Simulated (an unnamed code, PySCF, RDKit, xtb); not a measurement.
# GaBSiHO+: from the formula to a structure, part 2 of 2

Given the formula GaBSiHO+ (charge +1) and nothing else, which arrangement of the atoms is the most stable in the gas at 298.15 K, and what are its properties?

xtb, the unnamed code and PySCF; isolated molecules. The steps go on from the part before.

## 8. Are they minima? Harmonic frequencies

The lowest few in one piece go on as finalists (c134ar drops out). Harmonic vibrations at PBE0-D3(BJ)/pcseg-1 test each finalist and give the zero-point energy and the thermal terms. The first, c972a:

Input file input.yaml:

```yaml
crystal:
  periodic: [false, false, false]
  atoms:
    - {symbol: B, position_ang: [-2.317132, 1.468077, -2.744054]}
    - {symbol: Ga, position_ang: [-3.021118, 4.746046, -3.202303]}
    - {symbol: O, position_ang: [-2.577325, 2.658883, -2.910270]}
    - {symbol: Si, position_ang: [-2.082114, -0.577540, -2.450370]}
    - {symbol: H, position_ang: [-0.583814, -0.319871, -2.546666]}
basis:
  gaussian:
    orbitals: pcseg-1.json
total_charge: 1
hamiltonian:
  xc: pbe0
  dispersion: d3bj
scf:
  lower_state_search: "off"
phonons: {}
```

The basis set pcseg-1 is read from a file made from the Basis Set Exchange's data (not shown).

Started as:

```bash
$ dft run input.yaml --threads 1 --pin off --max-ram 2610MiB --events-out events.jsonl --progress --plain --runs-dir runs
```

Log, cut to the lines that bear on the results:

```text
Warning: RAYON_NUM_THREADS=1 ignored (pool sized by the plan → 1); use --threads N
Functional definition: PBE0
  name "PBE0"
[...]
798 factors; integrals over basis functions are off by at most 2.7e-4 eV
[...]
mean field -62968.18632447 eV, -2314.0381660545 hartree, gradient 3.3e-6 eV, S^2 0.000000; 0 other end points of the search recorded, 0 dependent functions left out
[...]
Atom 3 at    -2.082114    -0.577540    -2.450370 Å, force    -0.000235     0.000900    -0.000103 eV/Å
Atom 4 at    -0.583814    -0.319871    -2.546666 Å, force     0.000060    -0.000394     0.000059 eV/Å
Dipole moment:     0.067077    -0.080143     0.009240 e Å
Vibrations: 47.54 54.56 191.58 253.30 258.52 456.09 743.49 1845.77 2122.68 cm⁻¹, zero-point energy 0.370311 eV
Checks for a lower state left out: stability, starts, cluster_reference, orbital_swaps, neighbouring_geometries, increment
```

Wall time 2.1 min (1 thread of AMD EPYC (Zen 3), shared host); peak memory 0.16 GiB.

## 9. Thermal terms of the finalists

At 298.15 K and 1 atm, ideal gas, rigid rotor and harmonic oscillator:

| label | SMILES | spin | point group | lowest mode (cm⁻¹) | zero-point (kcal/mol) | G − E (kcal/mol) |
| --- | --- | --- | --- | --- | --- | --- |
| c972a | [SiH][B][O][Ga] ‡ | singlet | Cs | 48 | 8.5 | -11.3 |
| c106 | [Ga][O]1[BH][Si]1 ‡ | singlet | Cs | 83 | 10.3 | -8.8 |
| c280b | [SiH+]=B[O][Ga] | triplet | Cs | 47 | 8.9 | -11.3 |

‡ marks the bonded skeleton alone, with all bonds drawn single: no Lewis structure was assigned that passes a check against the bond lengths.

## 10. Energies at the top level

Each finalist gets a single point at CCSD(T)/def2-TZVP.

c972a, CCSD(T)/def2-TZVP:

Edit input.yaml of step 8 so:

```diff
@@ -10,9 +10,6 @@
   gaussian:
-    orbitals: pcseg-1.json
+    orbitals: def2-TZVP
 total_charge: 1
-hamiltonian:
-  xc: pbe0
-  dispersion: d3bj
-scf:
-  lower_state_search: "off"
-phonons: {}
+correlation:
+  method: ccsd_t
+  frozen_orbitals: {Ga: 9, B: 1, O: 1, H: 0, Si: 5}
```

Started as:

```bash
$ dft run input.yaml --threads 1 --pin off --max-ram 2610MiB --events-out events.jsonl --progress --plain --runs-dir runs
```

Log, cut to the lines that bear on the results:

```text
Warning: RAYON_NUM_THREADS=1 ignored (pool sized by the plan → 1); use --threads N
Functional definition: HF
  name "HF"
[...]
995 factors; integrals over basis functions are off by at most 1.0e-3 eV
[...]
mean field -62917.25918647 eV, -2312.1666282528 hartree, gradient 2.0e-6 eV, S^2 0.000000; 1 other end points of the search recorded, 0 dependent functions left out; unrestricted orbitals would lower it
16 core orbitals not correlated: weight in the atoms' cores, before any rotation towards them, 1.000 or more for the frozen orbitals, at most 0.000 for the correlated occupied ones
reference -62917.25918647 eV, -2312.1666282528 hartree; 13, 13 occupied and 124, 124 virtual orbitals, 995 factors
second order -15.72543312 eV of doubles, -0.00000000 eV of singles
cycle   1  -15.61143666 eV  change    1.1e-1 eV  update   1.3e-1
[...]
cycle  10  -16.40459202 eV  change   -3.0e-6 eV  update   2.9e-5
perturbative correction -0.72256083 eV, -0.0265536208 hartree
Total energy: -62934.38633932 eV, -2312.7960395108 hartree
```

Run time: 1.7 min. Hardware: 1 thread of AMD EPYC (Zen 3), shared host; peak memory 0.98 GiB.

## 11. c106 at CCSD(T)/def2-TZVP

Input file input.yaml:

```yaml
crystal:
  periodic: [false, false, false]
  atoms:
    - {symbol: B, position_ang: [0.698985, -1.133656, 0.648399]}
    - {symbol: Ga, position_ang: [-0.612230, 0.330519, -2.017531]}
    - {symbol: O, position_ang: [0.403932, -0.005758, -0.098134]}
    - {symbol: Si, position_ang: [1.301094, 0.562764, 1.436294]}
    - {symbol: H, position_ang: [0.431190, -2.259650, 0.365942]}
basis:
  gaussian:
    orbitals: def2-TZVP
total_charge: 1
correlation:
  method: ccsd_t
  frozen_orbitals: {Ga: 9, B: 1, O: 1, H: 0, Si: 5}
```

Started as:

```bash
$ dft run input.yaml --threads 1 --pin off --max-ram 2610MiB --events-out events.jsonl --progress --plain --runs-dir runs
```

Log, cut to the lines that bear on the results:

```text
Warning: RAYON_NUM_THREADS=1 ignored (pool sized by the plan → 1); use --threads N
[... 2 set-up lines as earlier in the session ...]
[...]
992 factors; integrals over basis functions are off by at most 9.4e-4 eV
[...]
mean field -62916.68335123 eV, -2312.1454666981 hartree, gradient 2.0e-6 eV, S^2 0.000000; 1 other end points of the search recorded, 0 dependent functions left out; unrestricted orbitals would lower it
[...]
16 core orbitals not correlated: weight in the atoms' cores, before any rotation towards them, 1.000 or more for the frozen orbitals, at most 0.000 for the correlated occupied ones
reference -62916.68335123 eV, -2312.1454666981 hartree; 13, 13 occupied and 124, 124 virtual orbitals, 992 factors
second order -16.11340803 eV of doubles, -0.00000000 eV of singles
cycle   1  -15.88302028 eV  change    2.3e-1 eV  update   1.3e-1
[...]
cycle  11  -16.66613229 eV  change   -7.4e-6 eV  update   9.9e-6
perturbative correction -0.76387852 eV, -0.0280720180 hartree
Total energy: -62934.11336205 eV, -2312.7860077811 hartree
```

Wall time 1.9 min (1 thread of AMD EPYC (Zen 3), shared host); peak memory 0.99 GiB.

For c972a, c106 the log finds that unrestricted Hartree-Fock orbitals lie lower, a sign to watch the closed-shell reference there.

## 12. Free energies and the winner

Energies in kcal/mol from c972a; G adds the thermal terms to the CCSD(T)/def2-TZVP energy. The columns left of the relaxed level are at the tight-binding geometries.

| label | SMILES | spin | HF/STO-3G | r2SCAN-D4/def2-SVP | PBE0-D3(BJ)/pcseg-1 | HF/def2-TZVP | MP2/def2-TZVP | CCSD(T)/def2-TZVP | G | share at equilibrium | T1 |
| --- | --- | --- | --- | --- | --- | --- | --- | --- | --- | --- | --- |
| c972a | [SiH][B][O][Ga] ‡ | singlet | 0.0 | 0.0 | 0.0 | 0.0 | 0.0 | 0.0 | 0.0 | 100.0 % | 0.017 |
| c106 | [Ga][O]1[BH][Si]1 ‡ | singlet | 8.5 | 0.6 | 6.0 | 13.3 | 4.3 | 6.3 | 8.8 | < 0.1 % | 0.016 |
| c280b | [SiH+]=B[O][Ga] | triplet | -55.9 | 7.3 | 11.2 | 2.1 | 13.8 | 17.2 | 17.1 | < 0.1 % | 0.018 |

‡ marks the bonded skeleton alone, with all bonds drawn single: no Lewis structure was assigned that passes a check against the bond lengths.

Lowest found: c972a, `[SiH][B][O][Ga]` ‡, a singlet of point group Cs. Bond lengths: B1–O3 1.230 Å, Ga2–O3 2.154 Å, B1–Si4 2.080 Å, Si4–H5 1.523 Å. Angles: B1–O3–Ga2 179.7°, O3–B1–Si4 174.3°, B1–Si4–H5 86.3°.

```xyz
5

B    -2.3171    1.4681   -2.7441
Ga   -3.0211    4.7460   -3.2023
O    -2.5773    2.6589   -2.9103
Si   -2.0821   -0.5775   -2.4504
H    -0.5838   -0.3199   -2.5467
```

‡ marks the bonded skeleton alone, with all bonds drawn single: no Lewis structure was assigned that passes a check against the bond lengths.

## 13. Density, orbitals and dipole (PBE0/def2-TZVPD)

Input file input.yaml:

```yaml
crystal:
  periodic: [false, false, false]
  atoms:
    - {symbol: B, position_ang: [-2.317132, 1.468077, -2.744054]}
    - {symbol: Ga, position_ang: [-3.021118, 4.746046, -3.202303]}
    - {symbol: O, position_ang: [-2.577325, 2.658883, -2.910270]}
    - {symbol: Si, position_ang: [-2.082114, -0.577540, -2.450370]}
    - {symbol: H, position_ang: [-0.583814, -0.319871, -2.546666]}
basis:
  gaussian:
    orbitals: def2-TZVPD
output:
  forces: true
  orbitals: {seedname: orbitals}
hamiltonian:
  xc: {name: PBE0}
magnetization:
  spin_polarized: false
  initial_magnetization: 0
total_charge: 1
```

Started as:

```bash
$ dft run input.yaml --threads 1 --pin off --max-ram 2610MiB --events-out events.jsonl --progress --plain --runs-dir runs
```

Log, cut to the lines that bear on the results:

```text
Warning: RAYON_NUM_THREADS=1 ignored (pool sized by the plan → 1); use --threads N
[... 2 set-up lines as earlier in the session ...]
[...]
1120 factors; their error is unknown
[...]
mean field -62976.31802832 eV, -2314.3370006594 hartree, gradient 5.6e-5 eV, S^2 0.000000; 0 other end points of the search recorded, 0 dependent functions left out
[...]
reference -62976.31806324 eV, -2314.3370019426 hartree; 29, 29 occupied and 154, 154 virtual orbitals, 1120 factors
[...]
Atom 0 at    -2.317132     1.468077    -2.744054 Å, force    -0.059531     0.236727    -0.032781 eV/Å
Atom 1 at    -3.021118     4.746046    -3.202303 Å, force     0.052046    -0.234208     0.032699 eV/Å
Atom 2 at    -2.577325     2.658883    -2.910270 Å, force     0.024083    -0.059163     0.007797 eV/Å
Atom 3 at    -2.082114    -0.577540    -2.450370 Å, force     0.039102     0.039760    -0.007381 eV/Å
Atom 4 at    -0.583814    -0.319871    -2.546666 Å, force    -0.055699     0.016884    -0.000335 eV/Å
Dipole moment:     0.062360    -0.142515     0.018663 e Å
```

Run time: 21 s. Hardware: 1 thread of AMD EPYC (Zen 3), shared host; peak memory 0.41 GiB.

## 14. Frequencies after a tight-binding relaxation (GFN2-xTB)

Input file start.xyz:

```xyz
5
c972a
B     -2.317132     1.468077    -2.744054
Ga    -3.021118     4.746046    -3.202303
O     -2.577325     2.658883    -2.910270
Si    -2.082114    -0.577540    -2.450370
H     -0.583814    -0.319871    -2.546666
```

Started as:

```bash
$ xtb start.xyz --gfn 2 --ohess tight --chrg 1
```

Log, cut to the lines that bear on the results:

```text
[...]
         ::                     SUMMARY                     ::
         :::::::::::::::::::::::::::::::::::::::::::::::::::::
         :: total energy              -8.384666424234 Eh    ::
         :: gradient norm              0.000258690077 Eh/a0 ::
         :: HOMO-LUMO gap              1.371451636373 eV    ::
         ::.................................................::
         :: SCC energy                -8.444602404772 Eh    ::
         :: -> isotropic ES            0.109332193798 Eh    ::
         :: -> anisotropic ES         -0.003136694762 Eh    ::
         :: -> anisotropic XC         -0.011242809389 Eh    ::
         :: -> dispersion             -0.002974487249 Eh    ::
         :: repulsion energy           0.059935980537 Eh    ::
         :: add. restraining           0.000000000000 Eh    ::
         :: total charge               1.000000000000 e     ::
         :::::::::::::::::::::::::::::::::::::::::::::::::::::
[...]
          | TOTAL ENERGY               -8.384666424234 Eh   |
          | TOTAL ENTHALPY             -8.363819713712 Eh   |
          | TOTAL FREE ENERGY          -8.402006673040 Eh   |
          | GRADIENT NORM               0.000258697748 Eh/α |
[...]
```

## 15. Electronic excitations (TD-B3LYP/def2-SVPD)

An in-house driver calls PySCF's response routines at TD-B3LYP/def2-SVPD; it has no typed input.

Log:

```text
coarse grid: 26664 points
cycle   1  E = -2314.3146746255  dE = -1.352e-01  |g| = 8.776e-01  |ddm| = 3.232e+00
cycle   2  E = -2313.4987321719  dE =  8.159e-01  |g| = 2.125e+00  |ddm| = 4.109e+00
cycle   3  E = -2314.4437585686  dE = -9.450e-01  |g| = 2.814e-01  |ddm| = 1.967e+00
cycle   4  E = -2314.4565366454  dE = -1.278e-02  |g| = 8.190e-02  |ddm| = 6.628e-01
cycle   5  E = -2314.4572299876  dE = -6.933e-04  |g| = 1.140e-02  |ddm| = 1.975e-01
cycle   6  E = -2314.4572716554  dE = -4.167e-05  |g| = 2.163e-03  |ddm| = 3.394e-02
cycle   7  E = -2314.4572731057  dE = -1.450e-06  |g| = 4.076e-04  |ddm| = 7.888e-03
final grid: 53008 points
cycle   8  E = -2314.4572652310  dE = -1.502e-08  |g| = 4.416e-04  |ddm| = 2.339e-03
cycle   9  E = -2314.4572651826  dE =  4.838e-08  |g| = 7.019e-04  |ddm| = 2.321e-03
cycle  10  E = -2314.4572652843  dE = -1.017e-07  |g| = 1.696e-04  |ddm| = 9.617e-04
cycle  11  E = -2314.4572652918  dE = -7.483e-09  |g| = 1.142e-05  |ddm| = 2.668e-04
cycle  12  E = -2314.4572652919  dE = -2.092e-11  |g| = 1.640e-06  |ddm| = 2.441e-05
converged SCF energy = -2314.4572652919

Static polarisability (au): isotropic 71.098, principal 53.249 59.035 101.008

Singlet excitations
state   eV       nm        f      main configurations
  1   2.2379    554.0   0.00597   H->L 0.99
  2   4.1443    299.2   0.00010   H-1->L 0.76, H-2->L 0.24
  3   4.3366    285.9   0.02397   H->L+1 1.00
  4   4.3595    284.4   0.00306   H->L+2 1.00
  5   4.8833    253.9   0.00191   H-2->L 0.76, H-1->L 0.24
  6   5.9576    208.1   0.00818   H->L+4 0.93
  7   5.9974    206.7   0.20634   H->L+3 0.93
  8   6.2905    197.1   0.00234   H->L+5 0.49, H-4->L 0.28, H-1->L+2 0.15

Triplet excitations (Tamm-Dancoff, eV): 1.1789 3.4701 4.1225
```

The roots found:

| excited state | energy (eV) | strength |
| --- | --- | --- |
| 1 | 2.238 | 0.0060 |
| 2 | 4.144 | 0.0001 |
| 3 | 4.337 | 0.0240 |
| 4 | 4.359 | 0.0031 |
| 5 | 4.883 | 0.0019 |
| 6 | 5.958 | 0.0082 |
| 7 | 5.997 | 0.2063 |
| 8 | 6.290 | 0.0023 |

## 16. NMR shieldings (GIAO PBE0/pcSseg-1)

An in-house driver calls PySCF's response routines at GIAO PBE0/pcSseg-1; it has no typed input.

Log:

```text
coarse grid: 26664 points
cycle   1  E = -2313.9044744256  dE = -1.846e-01  |g| = 1.145e+00  |ddm| = 2.163e+00
cycle   2  E = -2313.3232669515  dE =  5.812e-01  |g| = 2.027e+00  |ddm| = 1.670e+00
cycle   3  E = -2314.0278156211  dE = -7.045e-01  |g| = 4.739e-01  |ddm| = 1.079e+00
cycle   4  E = -2314.0655764075  dE = -3.776e-02  |g| = 6.814e-02  |ddm| = 2.691e-01
cycle   5  E = -2314.0659441961  dE = -3.678e-04  |g| = 9.355e-03  |ddm| = 4.216e-02
cycle   6  E = -2314.0659653665  dE = -2.117e-05  |g| = 2.016e-03  |ddm| = 1.228e-02
cycle   7  E = -2314.0659664219  dE = -1.055e-06  |g| = 3.377e-04  |ddm| = 3.934e-03
final grid: 53008 points
cycle   8  E = -2314.0659790959  dE = -1.780e-08  |g| = 3.086e-04  |ddm| = 1.202e-03
cycle   9  E = -2314.0659790994  dE = -3.472e-09  |g| = 3.240e-04  |ddm| = 1.139e-03
cycle  10  E = -2314.0659791249  dE = -2.550e-08  |g| = 7.444e-05  |ddm| = 4.722e-04
cycle  11  E = -2314.0659791260  dE = -1.138e-09  |g| = 1.142e-05  |ddm| = 5.512e-05
cycle  12  E = -2314.0659791260  dE = -1.728e-11  |g| = 1.931e-06  |ddm| = 1.044e-05
converged SCF energy = -2314.0659791260

GIAO shielding tensors (ppm)
atom      isotropic    diamagn.    paramagn.     s11        s22        s33       span
  0 B       78.432     210.045    -131.613     -3.642     57.527    181.410    185.052
  1 Ga    2406.363    2634.157    -227.794   2290.194   2301.351   2627.543    337.349
  2 O       -0.409     399.873    -400.282   -148.872    -88.165    235.810    384.682
  3 Si    -383.715     871.444   -1255.159  -1684.467    -75.960    609.282   2293.749
  4 H       16.771      24.651      -7.880      2.763     22.646     24.904     22.141
```

Isotropic shieldings (absolute, not shifts):

| atoms | shielding (ppm) |
| --- | --- |
| B1 | 78.4 |
| Ga2 | 2406.4 |
| O3 | -0.4 |
| Si4 | -383.7 |
| H5 | 16.77 |

## 17. One electron fewer at the same geometry (PBE0/def2-TZVPD)

Edit input.yaml of step 13 so:

```diff
@@ -11,10 +11,7 @@
     orbitals: def2-TZVPD
-output:
-  forces: true
-  orbitals: {seedname: orbitals}
+total_charge: 2
+magnetization:
+  spin_polarized: true
+  initial_magnetization: 1
 hamiltonian:
-  xc: {name: PBE0}
-magnetization:
-  spin_polarized: false
-  initial_magnetization: 0
-total_charge: 1
+  xc: pbe0
```

Started as:

```bash
$ dft run input.yaml --threads 1 --pin off --max-ram 2610MiB --events-out events.jsonl --progress --plain --runs-dir runs
```

Log, cut to the lines that bear on the results:

```text
Warning: RAYON_NUM_THREADS=1 ignored (pool sized by the plan → 1); use --threads N
[... 2 set-up lines as earlier in the session ...]
[...]
1120 factors; their error is unknown
[...]
mean field -62962.42263205 eV, -2313.8263542649 hartree, gradient 1.2e-5 eV, S^2 0.755051; 3 other end points of the search recorded, 0 dependent functions left out
reference -62962.42266928 eV, -2313.8263556332 hartree; 29, 28 occupied and 154, 155 virtual orbitals, 1120 factors
Total energy: -62962.42266928 eV, -2313.8263556332 hartree
```

It took 49 s on 1 thread of AMD EPYC (Zen 3), shared host; peak memory 0.52 GiB.

Difference from the parent: 13.90 eV.

## 18. One electron more at the same geometry (PBE0/def2-TZVPD)

Edit input.yaml of step 17 so:

```diff
@@ -9,9 +9,5 @@
 basis:
-  gaussian:
-    orbitals: def2-TZVPD
-total_charge: 2
-magnetization:
-  spin_polarized: true
-  initial_magnetization: 1
-hamiltonian:
-  xc: pbe0
+  gaussian: {orbitals: def2-TZVPD}
+hamiltonian: {xc: pbe0}
+scf: {lower_state_search: "off"}
+magnetization: {spin_polarized: true, initial_magnetization: 1}
```

Started as:

```bash
$ dft run input.yaml --threads 1 --pin off --max-ram 2610MiB --events-out events.jsonl --progress --plain --runs-dir runs
```

Log, cut to the lines that bear on the results:

```text
Warning: RAYON_NUM_THREADS=1 ignored (pool sized by the plan → 1); use --threads N
[... 2 set-up lines as earlier in the session ...]
[...]
1120 factors; their error is unknown
[...]
mean field -62982.45884630 eV, -2314.5626715575 hartree, gradient 2.9e-6 eV, S^2 0.755905; 0 other end points of the search recorded, 0 dependent functions left out
reference -62982.45888134 eV, -2314.5626728452 hartree; 30, 29 occupied and 153, 154 virtual orbitals, 1120 factors
Total energy: -62982.45888134 eV, -2314.5626728452 hartree
Checks for a lower state left out: stability, starts, cluster_reference, orbital_swaps, neighbouring_geometries, increment
```

Wall time 20 s (1 thread of AMD EPYC (Zen 3), shared host); peak memory 0.46 GiB.

Parent less the species with the added electron: 6.14 eV.

## 19. The triplet at the same geometry (PBE0/def2-TZVPD)

Edit input.yaml of step 18 so:

```diff
@@ -9,5 +9,9 @@
 basis:
-  gaussian: {orbitals: def2-TZVPD}
-hamiltonian: {xc: pbe0}
-scf: {lower_state_search: "off"}
-magnetization: {spin_polarized: true, initial_magnetization: 1}
+  gaussian:
+    orbitals: def2-TZVPD
+magnetization:
+  spin_polarized: true
+  initial_magnetization: 2
+total_charge: 1
+hamiltonian:
+  xc: pbe0
```

Started as:

```bash
$ dft run input.yaml --threads 1 --pin off --max-ram 2610MiB --events-out events.jsonl --progress --plain --runs-dir runs
```

Log, cut to the lines that bear on the results:

```text
Warning: RAYON_NUM_THREADS=1 ignored (pool sized by the plan → 1); use --threads N
[... 2 set-up lines as earlier in the session ...]
[...]
1120 factors; their error is unknown
[...]
mean field -62975.22499697 eV, -2314.2968324981 hartree, gradient 8.3e-5 eV, S^2 2.004502; 0 other end points of the search recorded, 0 dependent functions left out
reference -62975.22503241 eV, -2314.2968338005 hartree; 30, 28 occupied and 153, 155 virtual orbitals, 1120 factors
Total energy: -62975.22503241 eV, -2314.2968338005 hartree
```

It took 30 s on 1 thread of AMD EPYC (Zen 3), shared host; peak memory 0.52 GiB.

It lies 1.09 eV above the singlet.

## 20. Stability of the closed-shell solution (PBE0/def2-SVP)

Input file run.py:

```python
# [SiH+]=B[O][Ga]
from pyscf import gto, dft

mol = gto.Mole()
mol.atom = '''
B     -2.317132     1.468077    -2.744054
Ga    -3.021118     4.746046    -3.202303
O     -2.577325     2.658883    -2.910270
Si    -2.082114    -0.577540    -2.450370
H     -0.583814    -0.319871    -2.546666
'''
mol.spin = 0
mol.max_memory = 1860
mol.verbose = 3
mol.charge = 1
mol.basis = 'def2-svp'
mol.build()

mf = dft.RKS(mol, xc='pbe0')
mf = mf.density_fit(auxbasis='def2-universal-jkfit')
mf.max_cycle = 100
mf.grids.level = 3
mf.kernel()
if not mf.converged:
    mf = mf.newton().run(mf.mo_coeff, mf.mo_occ)

e_tot = mf.e_tot
print('Final energy', e_tot)
mo_i, mo_e, stable_i, stable_e = mf.stability(internal=True, external=True, return_status=True)
print('stable: internal', stable_i, 'external', stable_e)
```

Started as:

```bash
$ OMP_NUM_THREADS=1 python run.py
```

Log:

```text
converged SCF energy = -2313.87431063765
Final energy -2313.874310637653
<class 'pyscf.df.df_jk.DFRKS'> wavefunction is stable in the internal stability analysis
<class 'pyscf.df.df_jk.DFRKS'> wavefunction is stable in the real -> complex stability analysis
<class 'pyscf.df.df_jk.DFRKS'> wavefunction is stable in the RHF/RKS -> UHF/UKS stability analysis
stable: internal True external True
```

## 21. What came out

What follows sums up all 2 parts.

| quantity | value |
| --- | --- |
| lowest structure found | [SiH][B][O][Ga] ‡, singlet, Cs |
| next finalist | [Ga][O]1[BH][Si]1 ‡, singlet, 8.8 kcal/mol higher in G |
| share at equilibrium, among the finalists | 100.0 % |
| funnel | 164 starts, 64 minima at GFN2-xTB, 17 screening runs, 4 rescued, 6 relaxed, 3 ranked |
| harmonic wavenumbers, lowest and highest (PBE0-D3(BJ)/pcseg-1) | 48 and 2123 cm⁻¹ |
| rotational constants, same geometry | 7.136, 0.02617, 0.02608 cm⁻¹ |
| HOMO energy (PBE0/def2-TZVPD) | -11.68 eV |
| LUMO energy (PBE0/def2-TZVPD) | -7.99 eV |
| HOMO–LUMO gap (PBE0/def2-TZVPD) | 3.69 eV |
| lowest excitation (TD-B3LYP/def2-SVPD) | 2.24 eV (f = 0.006) |
| strongest of the states computed, same level | 6.00 eV (f = 0.206) |
| lowest triplet excitation, same level, Tamm-Dancoff | 1.18 eV |
| vertical ionisation energy | 13.90 eV |
| vertical recombination energy (electron added) | 6.14 eV |
| vertical triplet less singlet | +1.09 eV |

**Reading.** The lowest structure found is `[SiH][B][O][Ga]` ‡. Among the finalists first place is clear (8.8 kcal/mol); structures outside the list aren't covered. r2SCAN-D4/def2-SVP, PBE0-D3(BJ)/pcseg-1, HF/def2-TZVP and MP2/def2-TZVP already put its bonding pattern lowest among the structures in one piece; HF/STO-3G favours the triplet [BH][O].[Si][Ga] ‡ (c983a, not a finalist). 2 minima inside the window were never screened. Lowest found is not proven lowest: the search is finite, and each finalist counts with one conformer.

‡ marks the bonded skeleton alone, with all bonds drawn single: no Lewis structure was assigned that passes a check against the bond lengths.
